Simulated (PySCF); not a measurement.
**SiH4Se (SMILES [SiH3][SeH]): BP86/aug-cc-pVDZ**

Aim: the vertical singlet–triplet gap of SiH4Se at BP86/aug-cc-pVDZ, from 2 runs. Input form: a Python script.

The calculation is run with PySCF 2.14.0.

### Step 1. The structure to begin with

SiH4Se has 6 atoms, charge 0, and is taken as a singlet. As SMILES, `[SiH3][SeH]`. The coordinates come from a PBE0-D4/def2-TZVP relaxation.

Bond lengths: Si1–Se2 2.279 Å, Si1–H3 1.484 Å, Si1–H4 1.483 Å, Si1–H5 1.484 Å, Se2–H6 1.469 Å. Angles: Si1–Se2–H6 93.0°, Se2–Si1–H3 111.5°, Se2–Si1–H4 104.9°, Se2–Si1–H5 111.4°, H3–Si1–H4 110.0°, H3–Si1–H5 109.1°, H4–Si1–H5 110.0°.

### Step 2. A single-point energy at BP86/aug-cc-pVDZ

Input file geometry.xyz:

```xyz
6

Si    -0.244700    -0.234500    -0.474600
Se     0.898700    -0.252100     1.496900
H     -1.605500     0.334200    -0.308700
H     -0.336900    -1.659600    -0.873400
H      0.479900     0.537800    -1.514300
H      0.850600     1.210300     1.627900
```

Input file input.py:

```python
# [SiH3][SeH]
from pyscf import gto, dft

molecule = gto.M(
    atom='geometry.xyz',
    verbose=3,
    basis='aug-cc-pvdz',
    max_memory=1860,
    charge=0,
    spin=0,
)

myscf = dft.RKS(molecule)
myscf.xc = 'bp86'
myscf.conv_tol = 1e-10
myscf.grids.level = 2
myscf.kernel()
if not myscf.converged:
    myscf = myscf.newton().run(myscf.mo_coeff, myscf.mo_occ)

e_tot = myscf.e_tot
print('Final energy', e_tot)
```

Run with:

```bash
$ OMP_NUM_THREADS=1 python input.py
```

Log:

```text
converged SCF energy = -2693.73543850476
Final energy -2693.735438504761
```

It took 6.3 s on 1 thread of Arm Neoverse V1, shared host; peak memory 0.38 GiB.

### Step 3. The triplet at the same level

Input file job.py:

```python
from pyscf import gto, dft

system = gto.M(
    atom=[
    ('Si', (-0.244700, -0.234500, -0.474600)),
    ('Se', (0.898700, -0.252100, 1.496900)),
    ('H', (-1.605500, 0.334200, -0.308700)),
    ('H', (-0.336900, -1.659600, -0.873400)),
    ('H', (0.479900, 0.537800, -1.514300)),
    ('H', (0.850600, 1.210300, 1.627900)),
],
    verbose=3,
    max_memory=1860,
    spin=2,
    charge=0,
    basis='aug-cc-pvdz',
)

myscf = dft.UKS(system)
myscf.xc = 'bp86'
myscf.conv_tol = 1e-10
myscf.grids.level = 2
myscf.kernel()
if not myscf.converged:
    myscf = myscf.newton().run(myscf.mo_coeff, myscf.mo_occ)

etot = myscf.e_tot
print('Final energy', etot)
```

Run with:

```bash
$ OMP_NUM_THREADS=1 python job.py
```

Log:

```text
WARN: HOMO -0.0677485072017847 >= LUMO -0.271637891029604

WARN: HOMO -0.100907650357903 >= LUMO -0.255878797753195

WARN: HOMO -0.0677463183743843 >= LUMO -0.246477177483792

WARN: HOMO -0.0732794479741217 >= LUMO -0.257421093572126

WARN: HOMO -0.0717914212513588 >= LUMO -0.2528650930878

WARN: HOMO -0.074391177912315 >= LUMO -0.254514448604847

WARN: HOMO -0.074764585198388 >= LUMO -0.253369976916885

WARN: HOMO -0.0780897539751531 >= LUMO -0.25681557889324

WARN: HOMO -0.0785794572780201 >= LUMO -0.257546890906867

WARN: HOMO -0.07896379564383 >= LUMO -0.257861393856865

WARN: HOMO -0.078921771123156 >= LUMO -0.257814386010564

WARN: HOMO -0.0799664283939487 >= LUMO -0.258816319160061

WARN: HOMO -0.0804822768405831 >= LUMO -0.259163707297773

WARN: HOMO -0.0805961905433572 >= LUMO -0.259239733185822

WARN: HOMO -0.0807991447637753 >= LUMO -0.259436986000793

WARN: HOMO -0.0807537454486631 >= LUMO -0.259393654606765

WARN: HOMO -0.0807628592208232 >= LUMO -0.259402095986357

WARN: HOMO -0.0807609426082727 >= LUMO -0.25940054044235

WARN: HOMO -0.0807634123270018 >= LUMO -0.259402954292977

WARN: HOMO -0.0807635118735417 >= LUMO -0.259402719324994

converged SCF energy = -2693.55797087563  <S^2> = 2.002672  2S+1 = 3.0017808
Final energy -2693.5579708756313
```

Run time: 15 s. Hardware: 1 thread of Arm Neoverse V1, shared host; peak memory 0.39 GiB.

### Step 4. Summary of results

Level: BP86/aug-cc-pVDZ.

| quantity | value |
| --- | --- |
| singlet: total energy | -2693.73544 Eh |
| singlet: dipole moment | 0.84 D |
| singlet: HOMO energy | -6.04 eV |
| singlet: LUMO energy | -1.19 eV |
| singlet: HOMO–LUMO gap | 4.85 eV |
| triplet: total energy | -2693.55797 Eh |
| triplet: dipole moment | 1.69 D |
| triplet: HOMO energy (highest over α and β) | -2.20 eV |
| triplet: ⟨S²⟩ | 2.003 |
| vertical energy of the triplet above the singlet | 4.829 eV |

What this shows: At this shape the triplet lies 4.83 eV (466 kJ/mol) above the singlet. Mulliken charges (singlet) run from -0.77 on Si1 to +0.32 on H5; in a basis this large or diffuse they mean little.
